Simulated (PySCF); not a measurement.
# CH₈B₃NS: core binding energies at several levels of theory, part 3 of 4

PySCF 2.14.0. Atoms count from 0. The steps go on from the part before.

## (7) X-ray photoelectron lines: HF, X2C

Job settings and geometry (Å):

```
{"job": {"kind": "xps", "xc": "HF"}, "charge": 0, "multiplicity": 1}
B     -2.462032    -0.005414    -0.873335
N     -1.321041     0.167748    -0.015051
B     -1.526709     0.527760     1.362978
B      0.012795    -0.028733    -0.570596
S      1.486736     0.202930     0.409692
C      2.795644    -0.172229    -0.794098
H     -3.567121     0.154082    -0.416063
H     -2.299866    -0.305289    -2.031787
H     -0.575913     0.683058     2.090609
H     -2.651485     0.668323     1.775589
H      0.134160    -0.355726    -1.726010
H      3.752645    -0.097978    -0.261186
H      2.788764     0.551871    -1.618683
H      2.684761    -1.189849    -1.190073
```

With the program's defaults for keys left out, this is: delta-SCF UKS HF, pcX-2 on the ionised atom, pcseg-1 elsewhere, spin-free X2C.

The log of the run:

```text
ground state, core basis on atom 0 (B), 159 functions
  cycle   1  E = -569.54571410  |g| = 4.54e-01
  cycle   2  E = -569.62470245  |g| = 1.58e-01
  cycle   3  E = -569.63259271  |g| = 5.41e-02
  cycle   4  E = -569.63376683  |g| = 8.70e-03
  cycle   5  E = -569.63380309  |g| = 3.03e-03
  cycle   6  E = -569.63380846  |g| = 1.25e-03
  cycle   7  E = -569.63380946  |g| = 3.61e-04
  E(ground) = -569.63380946 Eh
hole in B 1s of atom 0
  cycle   1  E = -562.01459326  |g| = 1.14e+00
  cycle   2  E = -562.16159301  |g| = 6.76e-01
  cycle   3  E = -562.38854086  |g| = 2.03e-01
  cycle   4  E = -562.41261202  |g| = 3.85e-02
  cycle   5  E = -562.41482516  |g| = 2.10e-02
  cycle   6  E = -562.41588809  |g| = 1.44e-02
  cycle   7  E = -562.42605759  |g| = 1.45e-01
  cycle   8  E = -562.42592161  |g| = 1.43e-01
  cycle   9  E = -562.42371007  |g| = 1.02e-01
  cycle  10  E = -562.42842387  |g| = 2.06e-01
[... 30 cycles left out ...]
  cycle  41  E = -562.41793417  |g| = 1.46e-01
  cycle  42  E = -562.41870692  |g| = 1.67e-01
  cycle  43  E = -562.41838445  |g| = 1.38e-01
  cycle  44  E = -562.41900115  |g| = 1.58e-01
  cycle  45  E = -562.41868698  |g| = 2.00e-01
  cycle  46  E = -562.41826531  |g| = 2.01e-01
  cycle  47  E = -562.41820246  |g| = 1.92e-01
  cycle  48  E = -562.41827838  |g| = 1.33e-01
  cycle  49  E = -562.41845689  |g| = 1.57e-01
  cycle  50  E = -562.41821621  |g| = 1.79e-01
hole again with damping 0.5
  cycle   1  E = -562.01459326  |g| = 1.14e+00
  cycle   2  E = -562.16159301  |g| = 6.76e-01
  cycle   3  E = -562.40678892  |g| = 9.45e-02
  cycle   4  E = -562.41179230  |g| = 4.85e-02
  cycle   5  E = -562.41346525  |g| = 3.21e-02
  cycle   6  E = -562.41500353  |g| = 1.73e-02
  cycle   7  E = -562.41586469  |g| = 1.27e-02
  cycle   8  E = -562.42329008  |g| = 1.05e-01
  cycle   9  E = -562.42183931  |g| = 8.69e-02
  cycle  10  E = -562.42134946  |g| = 7.79e-02
[... 60 cycles left out ...]
  cycle  71  E = -562.41737043  |g| = 5.14e-02
  cycle  72  E = -562.41789817  |g| = 3.92e-02
  cycle  73  E = -562.41851150  |g| = 3.60e-02
  cycle  74  E = -562.41884633  |g| = 3.41e-02
  cycle  75  E = -562.42108043  |g| = 7.08e-02
  cycle  76  E = -562.42199600  |g| = 1.14e-01
  cycle  77  E = -562.41937340  |g| = 5.16e-02
  cycle  78  E = -562.41935684  |g| = 4.96e-02
  cycle  79  E = -562.41904746  |g| = 4.79e-02
  cycle  80  E = -562.41922125  |g| = 5.48e-02
hole again, all orbitals by overlap
  cycle   1  E = -562.01459326  |g| = 1.14e+00
  cycle   2  E = -562.16159301  |g| = 6.76e-01
  cycle   3  E = -562.40678892  |g| = 9.45e-02
  cycle   4  E = -562.41179230  |g| = 4.85e-02
  cycle   5  E = -562.41346525  |g| = 3.21e-02
  cycle   6  E = -562.41500353  |g| = 1.73e-02
  cycle   7  E = -562.41586469  |g| = 1.27e-02
  cycle   8  E = -562.42329008  |g| = 1.05e-01
  cycle   9  E = -562.42183931  |g| = 8.69e-02
  cycle  10  E = -562.42134946  |g| = 7.79e-02
[... 60 cycles left out ...]
  cycle  71  E = -562.41737043  |g| = 5.14e-02
  cycle  72  E = -562.41789817  |g| = 3.92e-02
  cycle  73  E = -562.41851150  |g| = 3.60e-02
  cycle  74  E = -562.41884633  |g| = 3.41e-02
  cycle  75  E = -562.42108043  |g| = 7.08e-02
  cycle  76  E = -562.42199600  |g| = 1.14e-01
  cycle  77  E = -562.41937340  |g| = 5.16e-02
  cycle  78  E = -562.41935684  |g| = 4.96e-02
  cycle  79  E = -562.41904746  |g| = 4.79e-02
  cycle  80  E = -562.41922125  |g| = 5.48e-02
  E(ion) = -562.41922125 Eh   <S^2> = 1.0960   hole on atom = 0.963   binding energy = 196.319 eV
ground state, core basis on atom 1 (N), 159 functions
  cycle   1  E = -569.65264403  |g| = 3.05e-02
  cycle   2  E = -569.65272772  |g| = 4.71e-03
  cycle   3  E = -569.65273196  |g| = 2.97e-03
  cycle   4  E = -569.65273370  |g| = 3.00e-04
  E(ground) = -569.65273370 Eh
hole in N 1s of atom 1
  cycle   1  E = -554.08450293  |g| = 1.85e+00
  cycle   2  E = -554.49240184  |g| = 1.05e+00
  cycle   3  E = -554.78964926  |g| = 1.14e-01
  cycle   4  E = -554.79439419  |g| = 2.22e-02
  cycle   5  E = -554.79486574  |g| = 1.24e-02
  cycle   6  E = -554.79506879  |g| = 5.09e-03
  cycle   7  E = -554.79510789  |g| = 1.46e-03
  cycle   8  E = -554.79511076  |g| = 4.37e-04
  E(ion) = -554.79511076 Eh   <S^2> = 0.7748   hole on atom = 1.000   binding energy = 404.297 eV
ground state, core basis on atom 3 (B), 159 functions
  cycle   1  E = -569.63584491  |g| = 3.22e-02
  cycle   2  E = -569.63600328  |g| = 1.27e-02
  cycle   3  E = -569.63603637  |g| = 3.79e-03
  cycle   4  E = -569.63604006  |g| = 5.80e-04
  cycle   5  E = -569.63604026  |g| = 2.52e-04
  E(ground) = -569.63604026 Eh
hole in B 1s of atom 3
  cycle   1  E = -561.99264619  |g| = 1.16e+00
  cycle   2  E = -562.19438496  |g| = 6.73e-01
  cycle   3  E = -562.39485306  |g| = 1.64e-01
  cycle   4  E = -562.40918669  |g| = 2.53e-02
  cycle   5  E = -562.41010738  |g| = 1.57e-02
  cycle   6  E = -562.41110271  |g| = 1.47e-02
  cycle   7  E = -562.41251056  |g| = 2.28e-02
  cycle   8  E = -562.41133169  |g| = 1.52e-02
  cycle   9  E = -562.41118870  |g| = 1.39e-02
  cycle  10  E = -562.41135531  |g| = 7.84e-03
[... 6 cycles left out ...]
  cycle  17  E = -562.41315359  |g| = 4.13e-03
  cycle  18  E = -562.41350363  |g| = 3.88e-03
  cycle  19  E = -562.41358992  |g| = 2.40e-03
  cycle  20  E = -562.41368946  |g| = 3.28e-03
  cycle  21  E = -562.41369825  |g| = 1.88e-03
  cycle  22  E = -562.41371847  |g| = 1.32e-03
  cycle  23  E = -562.41372228  |g| = 1.29e-03
  cycle  24  E = -562.41370435  |g| = 1.25e-03
  cycle  25  E = -562.41370988  |g| = 5.05e-04
  cycle  26  E = -562.41371023  |g| = 4.83e-04
  E(ion) = -562.41371023 Eh   <S^2> = 1.1640   hole on atom = 1.000   binding energy = 196.530 eV
ground state, core basis on atom 4 (S), 170 functions
  cycle   1  E = -569.77788740  |g| = 9.89e-02
  cycle   2  E = -569.77811152  |g| = 9.19e-03
  cycle   3  E = -569.77812431  |g| = 2.84e-03
  cycle   4  E = -569.77812640  |g| = 9.46e-04
  cycle   5  E = -569.77812689  |g| = 3.96e-04
  E(ground) = -569.77812689 Eh
hole in S 1s of atom 4
  cycle   1  E = -477.54344266  |g| = 5.05e+00
  cycle   2  E = -478.58086222  |g| = 1.14e+00
  cycle   3  E = -478.71971607  |g| = 1.30e-01
  cycle   4  E = -478.72465265  |g| = 2.82e-02
  cycle   5  E = -478.72499752  |g| = 6.63e-03
  cycle   6  E = -478.72503403  |g| = 2.93e-03
  cycle   7  E = -478.72504544  |g| = 1.40e-03
  cycle   8  E = -478.72504945  |g| = 7.40e-04
  cycle   9  E = -478.72505073  |g| = 3.45e-04
  E(ion) = -478.72505073 Eh   <S^2> = 0.7538   hole on atom = 1.000   binding energy = 2477.680 eV
hole in S 2p of atom 4
  cycle   1  E = -563.14787953  |g| = 1.49e+00
  cycle   2  E = -563.51229685  |g| = 5.43e-01
  cycle   3  E = -563.57179464  |g| = 3.62e-02
  cycle   4  E = -563.57270449  |g| = 1.74e-02
  cycle   5  E = -563.57293491  |g| = 7.83e-03
  cycle   6  E = -563.57303748  |g| = 4.39e-03
  cycle   7  E = -563.57308215  |g| = 2.12e-03
  cycle   8  E = -563.57309466  |g| = 9.33e-04
  cycle   9  E = -563.57309671  |g| = 3.64e-04
  E(ion) = -563.57309671 Eh   <S^2> = 0.7641   hole on atom = 1.001   binding energy = 168.847 eV
  2p3/2 = 168.437 eV   2p1/2 = 169.621 eV
ground state, core basis on atom 5 (C), 159 functions
  cycle   1  E = -569.64076257  |g| = 2.41e-02
  cycle   2  E = -569.64082712  |g| = 4.20e-03
  cycle   3  E = -569.64083310  |g| = 1.72e-03
  cycle   4  E = -569.64083429  |g| = 5.61e-04
  cycle   5  E = -569.64083452  |g| = 1.15e-04
  E(ground) = -569.64083452 Eh
hole in C 1s of atom 5
  cycle   1  E = -558.37286901  |g| = 1.49e+00
  cycle   2  E = -558.70388478  |g| = 8.20e-01
  cycle   3  E = -558.92962595  |g| = 1.15e-01
  cycle   4  E = -558.93589171  |g| = 2.53e-02
  cycle   5  E = -558.93664306  |g| = 1.64e-02
  cycle   6  E = -558.93717787  |g| = 9.83e-03
  cycle   7  E = -558.93743885  |g| = 4.48e-03
  cycle   8  E = -558.93749849  |g| = 1.80e-03
  cycle   9  E = -558.93750807  |g| = 8.31e-04
  cycle  10  E = -558.93751029  |g| = 4.46e-04
  E(ion) = -558.93751029 Eh   <S^2> = 0.8001   hole on atom = 1.000   binding energy = 291.252 eV
```

Run time: 2.2 min. Hardware: 1 thread of Arm Neoverse N1, shared host; peak memory 0.55 GiB.

**What went wrong.** The run did not converge. Numbers from the part that failed are no properties of the molecule.

## (8) Core holes by ΔSCF: SCAN, X2C

The job, as its differences from that of step 7:

```diff
@@ -1,2 +1,2 @@
-{"job": {"kind": "xps", "xc": "HF"}, "charge": 0, "multiplicity": 1}
+{"job": {"kind": "xps", "basis": "pcX-1"}, "charge": 0, "multiplicity": 1}
 B     -2.462032    -0.005414    -0.873335
```

Level: delta-SCF UKS SCAN, pcX-1 on the ionised atom, pcseg-1 elsewhere, spin-free X2C.

The log of the run:

```text
ground state, core basis on atom 0 (B), 138 functions
  cycle   1  E = -571.36208874  |g| = 3.88e-01
  cycle   2  E = -571.32931586  |g| = 5.42e-01
  cycle   3  E = -571.40000766  |g| = 9.50e-02
  cycle   4  E = -571.40199596  |g| = 3.32e-02
  cycle   5  E = -571.40228097  |g| = 1.17e-02
  cycle   6  E = -571.40232574  |g| = 2.93e-03
  cycle   7  E = -571.40232619  |g| = 8.65e-04
  cycle   8  E = -571.40232842  |g| = 3.25e-04
  E(ground) = -571.42684704 Eh
hole in B 1s of atom 0
  cycle   1  E = -563.78213597  |g| = 1.15e+00
  cycle   2  E = -561.93745296  |g| = 1.87e+00
  cycle   3  E = -563.94750462  |g| = 5.75e-01
  cycle   4  E = -564.10225217  |g| = 3.64e-01
  cycle   5  E = -564.18175888  |g| = 1.52e-01
  cycle   6  E = -564.19946840  |g| = 6.32e-02
  cycle   7  E = -564.20133286  |g| = 4.53e-02
  cycle   8  E = -564.20283714  |g| = 1.99e-02
  cycle   9  E = -564.20318731  |g| = 1.52e-02
  cycle  10  E = -564.20338140  |g| = 5.55e-03
  cycle  11  E = -564.20341288  |g| = 1.76e-03
  cycle  12  E = -564.20341333  |g| = 1.98e-03
  cycle  13  E = -564.20341650  |g| = 4.45e-04
  E(ion) = -564.22862747 Eh   <S^2> = 1.0574   hole on atom = 1.000   binding energy = 195.874 eV
ground state, core basis on atom 1 (N), 138 functions
  cycle   1  E = -571.40360285  |g| = 3.61e-02
  cycle   2  E = -571.40314464  |g| = 5.66e-02
  cycle   3  E = -571.40379158  |g| = 6.52e-03
  cycle   4  E = -571.40379619  |g| = 4.33e-03
  cycle   5  E = -571.40380335  |g| = 5.51e-04
  cycle   6  E = -571.40380428  |g| = 7.58e-05
  E(ground) = -571.42509576 Eh
hole in N 1s of atom 1
  cycle   1  E = -555.80888706  |g| = 1.87e+00
  cycle   2  E = -554.85707968  |g| = 2.19e+00
  cycle   3  E = -556.36526525  |g| = 5.38e-01
  cycle   4  E = -556.37543141  |g| = 4.60e-01
  cycle   5  E = -556.51762653  |g| = 8.10e-02
  cycle   6  E = -556.52109776  |g| = 2.48e-02
  cycle   7  E = -556.52140334  |g| = 1.06e-02
  cycle   8  E = -556.52146386  |g| = 2.02e-03
  cycle   9  E = -556.52146678  |g| = 8.14e-04
  cycle  10  E = -556.52146774  |g| = 2.56e-04
  E(ion) = -556.54127929 Eh   <S^2> = 0.7648   hole on atom = 1.000   binding energy = 405.009 eV
ground state, core basis on atom 3 (B), 138 functions
  cycle   1  E = -571.40151537  |g| = 3.83e-02
  cycle   2  E = -571.40068953  |g| = 6.55e-02
  cycle   3  E = -571.40179199  |g| = 6.19e-03
  cycle   4  E = -571.40180055  |g| = 2.18e-03
  cycle   5  E = -571.40180151  |g| = 4.72e-04
  E(ground) = -571.42610128 Eh
hole in B 1s of atom 3
  cycle   1  E = -563.76358084  |g| = 1.17e+00
  cycle   2  E = -562.10869646  |g| = 1.98e+00
  cycle   3  E = -564.06618498  |g| = 4.36e-01
  cycle   4  E = -564.08217014  |g| = 4.01e-01
  cycle   5  E = -564.16698204  |g| = 1.74e-01
  cycle   6  E = -564.18824586  |g| = 3.02e-02
  cycle   7  E = -564.18875130  |g| = 2.15e-02
  cycle   8  E = -564.18915518  |g| = 7.42e-03
  cycle   9  E = -564.18924283  |g| = 7.26e-03
  cycle  10  E = -564.18929334  |g| = 3.51e-03
  cycle  11  E = -564.18930643  |g| = 1.38e-03
  cycle  12  E = -564.18930867  |g| = 3.46e-04
  E(ion) = -564.21456009 Eh   <S^2> = 0.8371   hole on atom = 1.000   binding energy = 196.236 eV
ground state, core basis on atom 4 (S), 150 functions
  cycle   1  E = -571.54940876  |g| = 2.61e-01
  cycle   2  E = -571.54936362  |g| = 3.32e-02
  cycle   3  E = -571.54886093  |g| = 5.15e-02
  cycle   4  E = -571.54965891  |g| = 5.77e-03
  cycle   5  E = -571.54966153  |g| = 4.19e-03
  cycle   6  E = -571.54966611  |g| = 3.54e-04
  E(ground) = -571.55718708 Eh
hole in S 1s of atom 4
  cycle   1  E = -479.30956376  |g| = 5.08e+00
  cycle   2  E = -477.82845845  |g| = 2.49e+00
  cycle   3  E = -464.66129808  |g| = 3.94e+00
  cycle   4  E = -480.33191977  |g| = 5.89e-01
  cycle   5  E = -480.50096651  |g| = 2.00e-01
  cycle   6  E = -480.51892410  |g| = 1.27e-01
  cycle   7  E = -480.52648608  |g| = 3.59e-02
  cycle   8  E = -480.52705086  |g| = 1.27e-02
  cycle   9  E = -480.52712114  |g| = 3.83e-03
  cycle  10  E = -480.52712835  |g| = 1.02e-03
  cycle  11  E = -480.52712876  |g| = 2.83e-04
  E(ion) = -480.52704805 Eh   <S^2> = 0.7514   hole on atom = 1.000   binding energy = 2477.056 eV
hole in S 2p of atom 4
  cycle   1  E = -564.85885842  |g| = 1.51e+00
  cycle   2  E = -564.00156110  |g| = 1.60e+00
  cycle   3  E = -565.07969102  |g| = 5.59e-01
  cycle   4  E = -565.28949635  |g| = 1.52e-01
  cycle   5  E = -565.29476785  |g| = 1.17e-01
  cycle   6  E = -565.30139921  |g| = 2.38e-02
  cycle   7  E = -565.30164435  |g| = 1.00e-02
  cycle   8  E = -565.30169495  |g| = 4.30e-03
  cycle   9  E = -565.30170705  |g| = 1.66e-03
  cycle  10  E = -565.30170862  |g| = 6.73e-04
  cycle  11  E = -565.30170918  |g| = 2.11e-04
  E(ion) = -565.31628033 Eh   <S^2> = 0.7547   hole on atom = 1.001   binding energy = 169.824 eV
  2p3/2 = 169.255 eV   2p1/2 = 170.488 eV
ground state, core basis on atom 5 (C), 138 functions
  cycle   1  E = -571.40207402  |g| = 5.25e-02
  cycle   2  E = -571.40098245  |g| = 7.92e-02
  cycle   3  E = -571.40272787  |g| = 7.57e-03
  cycle   4  E = -571.40273880  |g| = 4.64e-03
  cycle   5  E = -571.40274552  |g| = 1.56e-03
  cycle   6  E = -571.40274594  |g| = 1.67e-04
  E(ground) = -571.42553986 Eh
hole in C 1s of atom 5
  cycle   1  E = -560.12263277  |g| = 1.50e+00
  cycle   2  E = -558.22238100  |g| = 2.16e+00
  cycle   3  E = -560.34396071  |g| = 6.85e-01
  cycle   4  E = -560.61999923  |g| = 3.40e-01
  cycle   5  E = -560.68190199  |g| = 1.32e-01
  cycle   6  E = -560.68928884  |g| = 5.87e-02
  cycle   7  E = -560.69082905  |g| = 1.28e-02
  cycle   8  E = -560.69091860  |g| = 4.51e-03
  cycle   9  E = -560.69093481  |g| = 2.03e-03
  cycle  10  E = -560.69093860  |g| = 1.13e-03
  cycle  11  E = -560.69093963  |g| = 3.09e-04
  E(ion) = -560.71467515 Eh   <S^2> = 0.7730   hole on atom = 1.000   binding energy = 291.457 eV
```

Wall time 55 s (1 thread of Arm Neoverse N1, shared host); peak memory 0.52 GiB.

The holes in one table. −ε is the ground-state orbital energy:

| hole | stands for | environment | ΔSCF (eV; 2p as the shell's mean) | −ε (eV) | ⟨S²⟩ |
| --- | --- | --- | --- | --- | --- |
| B1s on B0 | B0, B2 | boron bonded to N, 2 H | 195.87 (doubtful) | 180.4 | 1.057 |
| N1s on N1 | N1 | nitrogen bonded to 3 B | 405.01 | 386.2 | 0.765 |
| B1s on B3 | B3 | boron bonded to N, S, H | 196.24 | 180.9 | 0.837 |
| S1s on S4 | S4 | sulfur bonded to C, B | 2477.06 | 2415.0 | 0.751 |
| S2p on S4 | S4 | sulfur bonded to C, B | 169.67 | 158.2 | 0.755 |
| C1s on C5 | C5 | methyl carbon bonded to S | 291.46 | 274.6 | 0.773 |

Each hole run stands for the others of its class of like atoms.

Doubtful: the ion did not converge, its hole moved, or its ⟨S²⟩ is well above 0.75. Rows just under that mark are hardly safer.

With the spin-orbit splitting: S4 2p3/2 169.26, 2p1/2 170.49 eV. The table gives each 2p level as the mean over the whole 2p shell (two parts 2p3/2, one part 2p1/2), which differs a little from the single hole in the log.

(Part 3 of 4 ends here.)
